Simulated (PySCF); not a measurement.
**SbH2Cl (SMILES [Cl][SbH2]): levels of theory compared**

We compute a comparison of 6 runs (B2PLYP/STO-6G, B3LYP/STO-6G, PBE0/STO-6G, wB97X-V/STO-6G, NEVPT2(2,2)/STO-6G, UCCSD(T)/STO-6G) of SbH2Cl. Input form: a Python script.

The results are computed with PySCF 2.14.0.

**1. The structure to begin with**

SbH2Cl: 4 atoms, total charge 0, spin state singlet. SMILES: `[Cl][SbH2]`. The Sb2–H3 distance was set to 2.569 Å, away from the relaxed value. At this shape a bond of the SMILES string is far longer than usual.

Bond lengths: Cl1–Sb2 2.356 Å, Sb2–H4 1.713 Å. Angles: Cl1–Sb2–H4 94.4°.

**2. The energy at B2PLYP/STO-6G (run 1)**

Contents of input.py:

```python
from pyscf import gto, dft, mp

mol = gto.Mole()
mol.atom = 'Cl -1.723300 0.742902 -1.354753; Sb 0.563300 0.178902 -1.300853; H 0.379700 -1.183700 0.868900; H 1.019500 1.564202 -0.403353'
mol.max_memory = 1860
mol.spin = 0
mol.verbose = 4
mol.basis = 'sto-6g'
mol.build()

mf = dft.RKS(mol, xc='0.53*HF + 0.47*B88, 0.73*LYP')
mf.conv_tol = 1e-10
mf.grids.level = 5
mf.kernel()
if not mf.converged:
    mf = mf.newton().run(mf.mo_coeff, mf.mo_occ)

pt = mp.MP2(mf, frozen=23).run()
e_tot = mf.e_tot + 0.27 * pt.e_corr
print('PT2 part  %.8f' % (0.27 * pt.e_corr))
print(f'total energy: {e_tot:.8f} hartree')
```

Started as:

```
$ OMP_NUM_THREADS=1 python input.py
```

Standard output:

```text
PySCF version 2.14.0

[... 74 lines left out ...]
converged SCF energy = -6744.88426868243
[... 1 line left out ...]
******** <class 'pyscf.mp.mp2.RMP2'> ********
nocc = 12, nmo = 15
frozen orbitals 23
E(RMP2) = -6744.97541065898  E_corr = -0.0911419765449379
E(SCS-RMP2) = -6744.99166742435  E_corr = -0.107398741919986
E_corr(same-spin) = -0.00227495761608349
E_corr(oppo-spin) = -0.0888670189288544
PT2 part  -0.02460833
total energy: -6744.90887702 hartree
```

It took 7.5 s on 1 thread of Arm Neoverse V1, shared host; peak memory 0.28 GiB.

**3. The energy at B3LYP/STO-6G (run 2)**

Contents of calc.py:

```python
from pyscf import gto, dft

mol = gto.Mole()
mol.atom = 'Cl -1.723300 0.742902 -1.354753; Sb 0.563300 0.178902 -1.300853; H 0.379700 -1.183700 0.868900; H 1.019500 1.564202 -0.403353'
mol.basis = 'sto-6g'
mol.verbose = 3
mol.spin = 0
mol.max_memory = 1860
mol.build()

ks = dft.RKS(mol)
ks.xc = 'b3lyp'
ks.conv_tol = 1e-10
ks.grids.level = 5
ks.kernel()
if not ks.converged:
    ks = ks.newton().run(ks.mo_coeff, ks.mo_occ)

e_final = ks.e_tot
print('E(%s) = %.9f' % ('B3LYP', e_final))
```

Started as:

```
$ OMP_NUM_THREADS=1 python calc.py
```

Standard output:

```text
converged SCF energy = -6745.62174371992
E(B3LYP) = -6745.621743720
```

It took 7.8 s on 1 thread of Arm Neoverse V1, shared host; peak memory 0.28 GiB.

Runs 3 to 5 aren't shown in full; the table further down has their settings and results.

**4. The energy at UCCSD(T)/STO-6G (run 6)**

Contents of job.py:

```python
from pyscf import gto, scf, cc

system = gto.Mole()
system.atom = '''
Cl  -1.723300   0.742902  -1.354753
Sb   0.563300   0.178902  -1.300853
H    0.379700  -1.183700   0.868900
H    1.019500   1.564202  -0.403353
'''
system.max_memory = 1860
system.verbose = 3
system.basis = 'sto-6g'
system.build()

mf = scf.UHF(system)
mf.conv_tol = 1e-10
mf.kernel()
if not mf.converged:
    mf = mf.newton().run(mf.mo_coeff, mf.mo_occ)
for _ in range(3):
    mo, _, stable, _ = mf.stability(return_status=True)
    if stable:
        break
    mf.kernel(mf.make_rdm1(mo, mf.mo_occ))

mycc = cc.CCSD(mf, frozen=23)
mycc.kernel()
e_t = mycc.ccsd_t()
etot = mycc.e_tot + e_t
print('E(%s) = %.9f' % ('CCSD(T)', etot))
```

Started as:

```
$ OMP_NUM_THREADS=1 python job.py
```

Standard output:

```text
converged SCF energy = -6742.71711596806  <S^2> = 5.1336713e-11  2S+1 = 1
<class 'pyscf.scf.uhf.UHF'> wavefunction has an internal instability
converged SCF energy = -6742.76259811275  <S^2> = 0.78151985  2S+1 = 2.0312753
<class 'pyscf.scf.uhf.UHF'> wavefunction is stable in the internal stability analysis
E(UCCSD) = -6742.824844702521  E_corr = -0.06224658977432652
UCCSD(T) correction = -0.00124646867837071
E(CCSD(T)) = -6742.826091171
```

It took 3.6 s on 1 thread of Arm Neoverse V1, shared host; peak memory 0.13 GiB.

**5. Overview of the runs**

```csv
run,level,frozen core orbitals,nlc grid,energy (Eh),dipole moment (D) of the reference,HOMO energy (eV),LUMO energy (eV),wall time
1,B2PLYP/STO-6G,23,–,-6744.908877,2.47,-5.72,0.98,7.5 s
2,B3LYP/STO-6G,–,–,-6745.621744,2.23,-4.80,-0.47,7.8 s
3,PBE0/STO-6G,–,–,-6745.187772,2.33,-4.96,-0.26,7.8 s
4,wB97X-V/STO-6G,–,1,-6745.264685,2.48,-7.09,1.75,41 s
5,"NEVPT2(2,2)/STO-6G",–,–,-6742.814229,2.75,-6.98,3.19,3.3 s
6,UCCSD(T)/STO-6G,23,–,-6742.826091,2.79,-7.28,3.52,3.6 s
```

**6. Summary of results**

| quantity | value |
| --- | --- |
| run 6: total energy | -6742.82609 Eh |
| run 6: dipole moment (Hartree–Fock density) | 2.79 D |
| run 6: HOMO energy (Hartree–Fock orbitals) | -7.28 eV |
| run 6: LUMO energy (Hartree–Fock orbitals) | 3.52 eV |
| run 6: HOMO–LUMO gap (Hartree–Fock orbitals) | 10.80 eV |
| run 6: correlation energy (23 core orbitals frozen) | -63.5 mEh |
| run 6: (T) correction | -1.25 mEh |
| run 6: ⟨S²⟩ of the reference determinant | 0.782 |
| run 6: T1 diagnostic | 0.059 |

What this shows: Over runs 1, 2, 3, 4 the dipole moment (its size) runs from 2.23 D (B3LYP/STO-6G) to 2.48 D (wB97X-V/STO-6G). Over runs 1, 2, 3, 4 the HOMO–LUMO gap runs from 4.33 eV (B3LYP/STO-6G) to 8.84 eV (wB97X-V/STO-6G). Totals of different functionals can't be ranked against each other. In runs 1, 2, 3, 4, 5, 6 the basis is minimal, so the values are rough. In runs 1, 2, 3, 4, 5, 6 relativity is left out where basis or elements ask for it. Spin contamination of the reference: run 6 ⟨S²⟩ = 0.78. Where it is this large, the reference is a mixture of spin states, and values that rest on it are in doubt. All runs together took 71 s, the longest 41 s.
